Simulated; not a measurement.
# LiS2: from a guess to a relaxed structure, part 2 of 4

Aim: relax a trial structure of LiS2 and see where it ends.

DFT PBE, scalar-relativistic, plane waves, PAW. Earlier steps stand in the parts before.

## 4. Coarse relaxation, continued

The last step of the unfinished run is taken as the new start.

input.yaml

```yaml
crystal:
  lattice:
    - [4.38267617, 0.0, 0.0]
    - [0.0, 4.38267617, 0.0]
    - [0.0, 0.0, 27.14802432]
  atoms:
    - { symbol: Li, position: [1.0, 0.0, 0.3448216224] }
    - { symbol: Li, position: [1.0, 0.0, 0.2445398653] }
    - { symbol: S, position: [0.0, 0.5, 0.2946807438] }
    - { symbol: S, position: [0.5, 1.0, 0.2946807438] }
    - { symbol: S, position: [0.5, 0.5, 0.2946807438] }
    - { symbol: S, position: [0.0, 1.0, 0.2946807438] }
  periodic: [true, true, false]
basis:
  ecutwfc: 420
kpoints:
  mp_grid: { grid: [4, 4, 1] }
hamiltonian:
  xc: pbe
scf:
  occupations: { method: gaussian, width: 0.1 }
  lower_state_search: "off"
output:
  forces: true
  stress: true
  eigenvalues: true
relax:
  adjacent_minimum: "off"
  f_tol: 0.04
  max_steps: 70
  cell: { stress_2d_tol: 0.16 }
```

Started as:

```sh
$ dft run input.yaml --threads 1 --pin off --max-ram 2048MiB --backend cpu --events-out ev --progress --plain --runs-dir out
```

Output:

```text
Warning: crystal.periodic: the lattice vector that does not repeat stood 0.000° off the slab's normal, 27.148 Å along it as the deck builds it. The run solves the slab on a vector along the normal, 29.245 Å long, with every atom where it was (on the deck's vector they left 24.43 Å outside them, and the widest stretch free of ions among them is 1.36 Å). A fractional position that the run reports is one of the run's cell, which starts as this one, and not of the deck's: it goes into a deck with that cell's vectors. The slab on that cell runs as it stands in a deck that lists each atom with its symbol and moment, types crystal.periodic and leaves out crystal.checkpoint, crystal.saddle_side, crystal.structure_sha256, crystal.space_group, crystal.setting, crystal.reduce_to_primitive, crystal.supercell, crystal.defects and each atom's wyckoff. Where those keys changed the vectors of the plane, lay the indices of each lattice_plane and lattice_line anew on these rows. Along the normal they count this vector already. An outside_sphere can name other atoms there (type this run's as sites). In the order of the run's atom list the slab is: crystal.lattice: [[4.38267617, 0.0, 0.0], [0.0, 4.38267617, 0.0], [0.0, 0.0, 29.244903161206267]]; position: [0.9999999999999999, 0.0, 0.32009768469313454]; position: [0.9999999999999999, 0.0, 0.22700619570456784]; position: [0.0, 0.49999999999999994, 0.27355194015243617]; position: [0.49999999999999994, 0.9999999999999999, 0.27355194015243617]; position: [0.49999999999999994, 0.49999999999999994, 0.27355194015243617]; position: [0.0, 0.9999999999999999, 0.27355194015243617];
Warning: RAYON_NUM_THREADS=1 ignored (pool sized by the plan → 1); use --threads N
crystal.periodic: the lattice vector that does not repeat stood 0.000° off the slab's normal, 27.148 Å along it as the deck builds it. The run solves the slab on a vector along the normal, 29.245 Å long, with every atom where it was (on the deck's vector they left 24.43 Å outside them, and the widest stretch free of ions among them is 1.36 Å). A fractional position that the run reports is one of the run's cell, which starts as this one, and not of the deck's: it goes into a deck with that cell's vectors. The slab on that cell runs as it stands in a deck that lists each atom with its symbol and moment, types crystal.periodic and leaves out crystal.checkpoint, crystal.saddle_side, crystal.structure_sha256, crystal.space_group, crystal.setting, crystal.reduce_to_primitive, crystal.supercell, crystal.defects and each atom's wyckoff. Where those keys changed the vectors of the plane, lay the indices of each lattice_plane and lattice_line anew on these rows. Along the normal they count this vector already. An outside_sphere can name other atoms there (type this run's as sites). In the order of the run's atom list the slab is: crystal.lattice: [[4.38267617, 0.0, 0.0], [0.0, 4.38267617, 0.0], [0.0, 0.0, 29.244903161206267]]; position: [0.9999999999999999, 0.0, 0.32009768469313454]; position: [0.9999999999999999, 0.0, 0.22700619570456784]; position: [0.0, 0.49999999999999994, 0.27355194015243617]; position: [0.49999999999999994, 0.9999999999999999, 0.27355194015243617]; position: [0.49999999999999994, 0.49999999999999994, 0.27355194015243617]; position: [0.0, 0.9999999999999999, 0.27355194015243617];
Engine: dft, aarch64-unknown-linux-gnu
Pseudopotentials: kind: paw
Pseudopotential: Li, paw, valence charge 3, recommended cutoff 420 eV (normal), Li.paw
Pseudopotential: S, paw, valence charge 6, recommended cutoff 420 eV (normal), S.paw
Functional definition: PBE
  parameter kappa = 0.804
  parameter beta = 0.06672455060314922
  exchange = pbe_x(kappa = kappa, mu = beta*pi^2/3)
  correlation = pbe_c(beta = beta)
Crystal: 6 atoms, lattice volume = 561.732 Å³
Basis set: ecut = 420 eV, 11073 PW (Γ), exchange–correlation on 60×60×400 points (8 copies of the dense FFT grid, shifted against one another)
Bands: 21, of which v1, the nominal top of the filled ones, is band 15 counted from 1 (14 counted from 0)
Symmetry: 16 space group operations
Space group: P4/mmm (ITA 123), of the structure as read, at distance tolerance 8.3e-5 Å
k-points: 6 of 16
Non-local potential: Li, projectors of the file, l = 0: 3, l = 1: 2, l = 2: 1
Non-local potential: S, projectors of the file, l = 0: 2, l = 1: 2, l = 2: 2
PAW form: soft (Blöchl's): semilocal exchange-correlation on the pseudo side does not see the compensation charge
PAW one-centre angular grid: Li, 110 points (default); XC on 64 Gauss nodes
PAW one-centre angular grid: S, 110 points (default); XC on 64 Gauss nodes
Initial density: superposition of atomic densities (neutral atoms: chi_scale 0, normalization atom), corrected by the library's trained network
Initial wavefunctions: pseudopotential atomic-orbital guess
Functional: x = pbe(κ = 0.804, μ = 0.2195149727645171), c = pbe(β = 0.06672455060314922)
SCF iter   1: F=—  HF=-3999.584897 eV  |F-HF|=—  |Δ(HF+E_count)|=         —  Δρ=4.69e-3  dr2=6.54e-1  ethr=1.77e-3  ⟨swp⟩=15.0  Hψ=1157  notcnv=0
preconditioner: auto → LDOS  [metal: Δε(μ)=0.092 eV  Ē_g=7.843 eV  σ=0.100 eV  W_gap=0.47  n_scr=50 (ndim 8)  ℏωp=7.2 eV  f_vac=0.773  D(μ)=5.10/eV (n_scr^D=10)  β→1.0]
SCF iter   2: F=—  HF=-3999.613022 eV  |F-HF|=—  |Δ(HF+E_count)|=   2.81e-2  Δρ=1.80e-3  dr2=3.09e-2  ethr=1.77e-3  ⟨swp⟩=3.5  Hψ=232  notcnv=0  defer=5
SCF iter   3: F=—  HF=-3999.628521 eV  |F-HF|=—  |Δ(HF+E_count)|=   1.55e-2  Δρ=5.75e-4  dr2=1.15e-2  ethr=1.03e-4  ⟨swp⟩=4.2  Hψ=311  notcnv=0  defer=6
SCF iter   4: F=—  HF=-3999.629339 eV  |F-HF|=—  |Δ(HF+E_count)|=   8.18e-4  Δρ=1.82e-4  dr2=1.41e-3  ethr=3.82e-5  ⟨swp⟩=2.5  Hψ=176  notcnv=0  defer=6
SCF iter   5: F=—  HF=-3999.629455 eV  |F-HF|=—  |Δ(HF+E_count)|=   1.16e-4  Δρ=1.21e-4  dr2=3.36e-4  ethr=4.71e-6  ⟨swp⟩=2.5  Hψ=193  notcnv=0  defer=6
SCF iter   6: F=—  HF=-3999.629463 eV  |F-HF|=—  |Δ(HF+E_count)|=   7.86e-6  Δρ=4.50e-5  dr2=3.07e-5  ethr=1.12e-6  ⟨swp⟩=3.2  Hψ=212  notcnv=0  defer=6
SCF iter   7: F=—  HF=-3999.629555 eV  |F-HF|=—  |Δ(HF+E_count)|=   9.23e-5  Δρ=2.09e-5  dr2=8.48e-6  ethr=1.02e-7  ⟨swp⟩=3.7  Hψ=264  notcnv=0  defer=6
SCF iter   8: F=—  HF=-3999.629556 eV  |F-HF|=—  |Δ(HF+E_count)|=   1.22e-6  Δρ=6.30e-6  dr2=9.08e-7  ethr=2.83e-8  ⟨swp⟩=2.7  Hψ=217  notcnv=0  defer=6
iter 9 did not close the SCF: its close was put off until two iterations running show no level that it waits for move by more than its bar (scf_convergence_deferred on its scf_iter line)
SCF iter   9: F=-3999.629557 eV  HF=-3999.629557 eV  |F-HF|=5.60e-8  |Δ(HF+E_count)|=   1.74e-7  Δρ=2.12e-6  dr2=5.19e-8  ethr=3.33e-10  ⟨swp⟩=20.3  Hψ=1137  notcnv=0
iter 10 did not close the SCF: its close was put off until two iterations running show no level that it waits for move by more than its bar (scf_convergence_deferred on its scf_iter line)
SCF iter  10: F=-3999.629557 eV  HF=-3999.629557 eV  |F-HF|=8.27e-9  |Δ(HF+E_count)|=   6.89e-8  Δρ=6.94e-7  dr2=6.57e-9  ethr=1.73e-10  ⟨swp⟩=4.8  Hψ=559  notcnv=0
SCF iter  11: F=-3999.629557 eV  HF=-3999.629557 eV  |F-HF|=1.59e-9  |Δ(HF+E_count)|=   9.79e-9  Δρ=2.47e-7  dr2=5.88e-10  ethr=2.19e-11  ⟨swp⟩=4.0  Hψ=464  notcnv=0
SCF 1 converged in 11 iterations: F = -3999.629557 eV  dr2 = 5.88e-10
relax step   1: F+E_penalty+E_count = -3999.62955669 eV  Δ(F+E_penalty+E_count) = +0.000e0 eV  max|allowed force component| = 2.877e1 eV/Å  Δτ_max = 0.0000 Å  P = +20.103 N/m  Ω = 561.732 Å³  fix = [c, alpha, beta]  reactions: c +0.000 N/m  (11 SCF iters, dr2 threshold 1.00e-7 eV, accepted)
Crystal: 6 atoms, lattice volume = 618.426 Å³
Basis set: ecut = 420 eV, 12105 PW (Γ), exchange–correlation on 60×60×400 points (8 copies of the dense FFT grid, shifted against one another)
Initial density: handed on by an earlier stage of this run
Initial wavefunctions: those handed on with the density
iter 1 solved again at ethr=2.47e-3 eV; its pass at ethr=3.10e-3 eV (dr2=7.42e-1 eV) is discarded
SCF iter   1: F=—  HF=-4008.835403 eV  |F-HF|=—  |Δ(HF+E_count)|=         —  Δρ=9.07e-3  dr2=7.49e-1  ethr=2.47e-3  ⟨swp⟩=1.3  Hψ=834  notcnv=0
preconditioner: auto → LDOS  [insulator: Δε(μ)=0.154 eV  Ē_g=8.073 eV  σ=0.100 eV  W_gap=0.66  n_scr=50 (ndim 8)  ℏωp=7.2 eV  f_vac=0.775  D(μ)=3.47/eV (n_scr^D=8)  ε∞_Penn≈1.8  β→1.0]
SCF iter   2: F=—  HF=-4008.674998 eV  |F-HF|=—  |Δ(HF+E_count)|=   1.60e-1  Δρ=3.17e-3  dr2=1.36e-1  ethr=2.47e-3  ⟨swp⟩=3.3  Hψ=249  notcnv=0
SCF iter   3: F=—  HF=-4008.640042 eV  |F-HF|=—  |Δ(HF+E_count)|=   3.50e-2  Δρ=7.89e-4  dr2=7.64e-3  ethr=4.54e-4  ⟨swp⟩=3.2  Hψ=308  notcnv=0  defer=4
SCF iter   4: F=—  HF=-4008.638716 eV  |F-HF|=—  |Δ(HF+E_count)|=   1.33e-3  Δρ=3.08e-4  dr2=1.71e-3  ethr=2.55e-5  ⟨swp⟩=3.0  Hψ=277  notcnv=0  defer=5
SCF iter   5: F=—  HF=-4008.638432 eV  |F-HF|=—  |Δ(HF+E_count)|=   2.84e-4  Δρ=7.29e-5  dr2=4.08e-5  ethr=5.68e-6  ⟨swp⟩=3.0  Hψ=228  notcnv=0  defer=5
SCF iter   6: F=—  HF=-4008.638337 eV  |F-HF|=—  |Δ(HF+E_count)|=   9.56e-5  Δρ=1.15e-5  dr2=5.00e-6  ethr=1.36e-7  ⟨swp⟩=3.3  Hψ=265  notcnv=0  defer=5
SCF iter   7: F=—  HF=-4008.638337 eV  |F-HF|=—  |Δ(HF+E_count)|=   3.04e-7  Δρ=3.82e-6  dr2=7.99e-7  ethr=1.67e-8  ⟨swp⟩=2.0  Hψ=180  notcnv=0  defer=5
SCF iter   8: F=-4008.638337 eV  HF=-4008.638337 eV  |F-HF|=1.38e-8  |Δ(HF+E_count)|=   1.02e-7  Δρ=1.21e-6  dr2=2.46e-8  ethr=2.00e-9  ⟨swp⟩=14.5  Hψ=784  notcnv=0
SCF 2 converged in 8 iterations: F = -4008.638337 eV  dr2 = 2.46e-8
relax step   2: F+E_penalty+E_count = -4008.63833700 eV  Δ(F+E_penalty+E_count) = -9.009e0 eV  max|allowed force component| = 1.603e1 eV/Å  Δτ_max = 0.1604 Å  P = +12.370 N/m  Ω = 618.426 Å³  energy of the carried Pulay correction = -8.734e-4 eV  fix = [c, alpha, beta]  reactions: c +0.000 N/m  (8 SCF iters, dr2 threshold 6.00e-7 eV, accepted)
Crystal: 6 atoms, lattice volume = 676.727 Å³
Basis set: ecut = 420 eV, 13085 PW (Γ), exchange–correlation on 60×60×400 points (8 copies of the dense FFT grid, shifted against one another)
iter 1 solved again at ethr=1.98e-3 eV; its pass at ethr=3.10e-3 eV (dr2=5.93e-1 eV) is discarded
SCF iter   1: F=—  HF=-4014.176003 eV  |F-HF|=—  |Δ(HF+E_count)|=         —  Δρ=8.02e-3  dr2=5.96e-1  ethr=1.98e-3  ⟨swp⟩=1.7  Hψ=882  notcnv=0
preconditioner: auto → LDOS  [insulator: Δε(μ)=0.168 eV  Ē_g=7.530 eV  σ=0.100 eV  W_gap=0.76  n_scr=50 (ndim 8)  ℏωp=6.9 eV  f_vac=0.773  D(μ)=1.22/eV (n_scr^D=4)  ε∞_Penn≈1.8  β→1.0]
SCF iter   2: F=—  HF=-4014.051011 eV  |F-HF|=—  |Δ(HF+E_count)|=   1.25e-1  Δρ=2.46e-3  dr2=5.94e-2  ethr=1.98e-3  ⟨swp⟩=3.3  Hψ=312  notcnv=0
SCF iter   3: F=—  HF=-4014.036953 eV  |F-HF|=—  |Δ(HF+E_count)|=   1.41e-2  Δρ=3.83e-4  dr2=3.10e-3  ethr=1.98e-4  ⟨swp⟩=2.5  Hψ=299  notcnv=0  defer=4
SCF iter   4: F=—  HF=-4014.037005 eV  |F-HF|=—  |Δ(HF+E_count)|=   5.19e-5  Δρ=1.10e-4  dr2=5.81e-4  ethr=1.03e-5  ⟨swp⟩=3.0  Hψ=257  notcnv=0  defer=4
SCF iter   5: F=—  HF=-4014.037255 eV  |F-HF|=—  |Δ(HF+E_count)|=   2.50e-4  Δρ=5.36e-5  dr2=1.04e-4  ethr=1.94e-6  ⟨swp⟩=2.5  Hψ=199  notcnv=0  defer=4
SCF iter   6: F=—  HF=-4014.037253 eV  |F-HF|=—  |Δ(HF+E_count)|=   1.74e-6  Δρ=1.23e-5  dr2=3.10e-6  ethr=3.45e-7  ⟨swp⟩=2.5  Hψ=207  notcnv=0  defer=4
iter 7 did not close the SCF: its close was put off until two iterations running show no level that it waits for move by more than its bar (scf_convergence_deferred on its scf_iter line)
SCF iter   7: F=-4014.037255 eV  HF=-4014.037255 eV  |F-HF|=3.48e-7  |Δ(HF+E_count)|=   1.32e-6  Δρ=3.66e-6  dr2=3.15e-7  ethr=2.00e-9  ⟨swp⟩=15.8  Hψ=871  notcnv=0
iter 8 did not close the SCF: its close was put off until two iterations running show no level that it waits for move by more than its bar (scf_convergence_deferred on its scf_iter line)
SCF iter   8: F=-4014.037255 eV  HF=-4014.037255 eV  |F-HF|=2.20e-8  |Δ(HF+E_count)|=   4.40e-7  Δρ=1.15e-6  dr2=2.04e-8  ethr=1.05e-9  ⟨swp⟩=6.0  Hψ=606  notcnv=0
SCF iter   9: F=-4014.037255 eV  HF=-4014.037255 eV  |F-HF|=2.15e-9  |Δ(HF+E_count)|=   3.27e-8  Δρ=1.63e-7  dr2=5.69e-10  ethr=6.81e-11  ⟨swp⟩=3.5  Hψ=459  notcnv=0
SCF 3 converged in 9 iterations: F = -4014.037255 eV  dr2 = 5.69e-10
relax step   3: F+E_penalty+E_count = -4014.03725527 eV  Δ(F+E_penalty+E_count) = -5.399e0 eV  max|allowed force component| = 6.938e0 eV/Å  Δτ_max = 0.1959 Å  P = +5.671 N/m  Ω = 676.727 Å³  energy of the carried Pulay correction = -1.689e-3 eV  fix = [c, alpha, beta]  reactions: c +0.000 N/m  (9 SCF iters, dr2 threshold 6.00e-7 eV, accepted)
Crystal: 6 atoms, lattice volume = 732.255 Å³
Basis set: ecut = 420 eV, 14405 PW (Γ), exchange–correlation on 60×60×400 points (8 copies of the dense FFT grid, shifted against one another)
iter 1 solved again at ethr=8.44e-4 eV; its pass at ethr=3.10e-3 eV (dr2=2.53e-1 eV) is discarded
SCF iter   1: F=—  HF=-4015.953936 eV  |F-HF|=—  |Δ(HF+E_count)|=         —  Δρ=4.92e-3  dr2=2.58e-1  ethr=8.44e-4  ⟨swp⟩=1.8  Hψ=820  notcnv=0
preconditioner: auto → LDOS  [insulator: Δε(μ)=0.211 eV  Ē_g=7.179 eV  σ=0.100 eV  W_gap=0.86  n_scr=50 (ndim 8)  ℏωp=6.7 eV  f_vac=0.776  D(μ)=0.65/eV (n_scr^D=2)  ε∞_Penn≈1.9  β→1.0]
SCF iter   2: F=—  HF=-4015.925485 eV  |F-HF|=—  |Δ(HF+E_count)|=   2.85e-2  Δρ=2.86e-3  dr2=1.05e-1  ethr=8.44e-4  ⟨swp⟩=3.5  Hψ=316  notcnv=0
SCF iter   3: F=—  HF=-4015.895644 eV  |F-HF|=—  |Δ(HF+E_count)|=   2.98e-2  Δρ=3.76e-4  dr2=1.92e-3  ethr=3.50e-4  ⟨swp⟩=2.3  Hψ=278  notcnv=0  defer=5
SCF iter   4: F=—  HF=-4015.895850 eV  |F-HF|=—  |Δ(HF+E_count)|=   2.06e-4  Δρ=8.37e-5  dr2=3.46e-4  ethr=6.40e-6  ⟨swp⟩=2.8  Hψ=247  notcnv=0  defer=5
SCF iter   5: F=—  HF=-4015.897283 eV  |F-HF|=—  |Δ(HF+E_count)|=   1.43e-3  Δρ=3.98e-5  dr2=1.07e-4  ethr=1.15e-6  ⟨swp⟩=2.5  Hψ=169  notcnv=0  defer=5
SCF iter   6: F=—  HF=-4015.897291 eV  |F-HF|=—  |Δ(HF+E_count)|=   7.75e-6  Δρ=1.43e-5  dr2=5.51e-6  ethr=3.58e-7  ⟨swp⟩=2.0  Hψ=170  notcnv=0  defer=5
iter 7 did not close the SCF: its close was put off until two iterations running show no level that it waits for move by more than its bar (scf_convergence_deferred on its scf_iter line)
SCF iter   7: F=-4015.897293 eV  HF=-4015.897292 eV  |F-HF|=1.09e-6  |Δ(HF+E_count)|=   8.75e-7  Δρ=3.78e-6  dr2=4.89e-7  ethr=2.00e-9  ⟨swp⟩=11.7  Hψ=905  notcnv=0
iter 8 did not close the SCF: its close was put off until two iterations running show no level that it waits for move by more than its bar (scf_convergence_deferred on its scf_iter line)
SCF iter   8: F=-4015.897293 eV  HF=-4015.897293 eV  |F-HF|=5.78e-8  |Δ(HF+E_count)|=   1.32e-6  Δρ=1.34e-6  dr2=3.86e-8  ethr=1.63e-9  ⟨swp⟩=6.0  Hψ=607  notcnv=0
SCF iter   9: F=-4015.897293 eV  HF=-4015.897293 eV  |F-HF|=3.16e-9  |Δ(HF+E_count)|=   8.00e-8  Δρ=2.66e-7  dr2=1.71e-9  ethr=1.29e-10  ⟨swp⟩=3.2  Hψ=463  notcnv=0
SCF 4 converged in 9 iterations: F = -4015.897293 eV  dr2 = 1.71e-9
relax step   4: F+E_penalty+E_count = -4015.89729298 eV  Δ(F+E_penalty+E_count) = -1.860e0 eV  max|allowed force component| = 3.143e0 eV/Å  Δτ_max = 0.1499 Å  P = +1.373 N/m  Ω = 732.255 Å³  energy of the carried Pulay correction = -2.398e-3 eV  fix = [c, alpha, beta]  reactions: c +0.000 N/m  (9 SCF iters, dr2 threshold 6.00e-7 eV, accepted)
Step failed. What follows is not a result of the run: it is the report of the last solve that finished, which converged after 9 SCF iterations.
Free energy (F): -4015.897293 eV
Harris-Foulkes:  -4015.897293 eV  (|F-HF|=3.16e-9)
Internal energy: -4015.893927 eV  (E = F + TS)
E sigma→0 (E₀):  -4015.895610 eV
Entropy (-TS):   -0.003366 eV (-0.561 meV/atom)
Fermi energy:    -1.538440 eV
--- Per-component energies (eV) ---
  E_band       = -406.365263
  E_kinetic    = 470.418431
  E_local      = -21039.842432  (includes V_loc(G=0)·N_el)
  E_nonlocal   = 51.825785
  E_hartree    = 10266.613831
  E_xc         = -409.362220
  E_vxc        = -376.651835  (∫ρ·V_xc dr)
  E_paw        = -2443.069254  (= ΣΔE_a)
  E_vpaw       = -45.339897  (= ΣTr[D̂ρ^β])
  E_aug_tail   = 0.000171  (compensation charges beyond the density's cutoff)
  E_ewald      = 9087.521762
  E_smearing   = -0.003366  (= −TS)
  E_closure    = -0.000000  (closes the sum)
  Σ components = -4015.897293   (vs F -4015.897293, Δ=0.00e0)
--- Forces (eV/Å), atoms counted from 1 ---
  atom   1  Li     0.00000000    -0.00000000     3.14301167
  atom   2  Li    -0.00000000     0.00000000    -3.14301167
  atom   3  S      0.00000000    -0.00000000     0.00000000
  atom   4  S      0.00000000     0.00000000     0.00000000
  atom   5  S     -0.00000000     0.00000000     0.00000000
  atom   6  S      0.00000000     0.00000000     0.00000000
  max |Σ_I F_I| component: 2.58e-26 eV/Å
--- 2D stress c σ (N/m, compression-positive) ---
        1.367224      -0.000000      -0.000000
       -0.000000       1.367224       0.000000
       -0.000000       0.000000       0.000000
  P = ½ c Tr σ = 1.3672 N/m
--- Band table (eV; the first three rows and the last of 6) ---
  k-point 0: bands = ["-49.7692", "-49.7677", "-17.5807", "-14.2741", "-14.0818", "-10.6529", "-9.0344", "-9.0344", "-7.1325", "-6.3683", "-6.3683", "-4.2230", "-3.6909", "-1.6286", "-1.4461", "-1.0605", "-0.0964", "0.0607", "0.9146", "1.1370", "1.1370"]
  k-point 1: bands = ["-49.7691", "-49.7677", "-17.2975", "-14.9885", "-13.8810", "-11.5502", "-8.8002", "-7.6032", "-6.9028", "-6.8596", "-4.8942", "-4.6455", "-3.7014", "-1.7739", "-1.3346", "-0.9134", "-0.8833", "0.2714", "0.4006", "1.2720", "1.3440"]
  k-point 2: bands = ["-49.7692", "-49.7677", "-16.7481", "-15.9261", "-13.2915", "-12.5733", "-8.3979", "-7.4884", "-6.5338", "-5.3026", "-4.7650", "-4.3438", "-3.4157", "-2.3011", "-2.0969", "-1.7765", "-0.5220", "-0.2719", "0.1562", "0.6028", "1.3517"]
  k-point 5: bands = ["-49.7691", "-49.7677", "-15.9580", "-15.0181", "-15.0181", "-14.3939", "-6.0296", "-4.5884", "-4.5884", "-4.3156", "-4.3156", "-4.0698", "-3.6570", "-3.6311", "-3.2907", "-2.7098", "-2.7098", "-2.6950", "0.4345", "0.5240", "1.1434"]
  the weakly bound empty levels are not read free of the cell's end (walk_step)
End of that report.
Error: this geometry's ions and any external_charges that add to its thickness leave 10.49 Å inside the cut of a slab, less than keeps its energies, forces and levels apart from the length of the vector that does not repeat. The run stands on 29.2 Å: of a walk, start a new run from the last geometry that it wrote, on the cell written with it and without its state (checkpoint.read): that run sets the vector longer where half of it is under 11.4 Å longer than that thickness; else type it 32.2 Å high, and each fraction along it times the written length over the new; of a band, list its images (neb.initial_path)
```

Run time: 27 s. Hardware: 1 thread of Arm Neoverse V2, shared host; peak memory 0.55 GiB.

The run ended with an error.

[end of part 2 of 4]
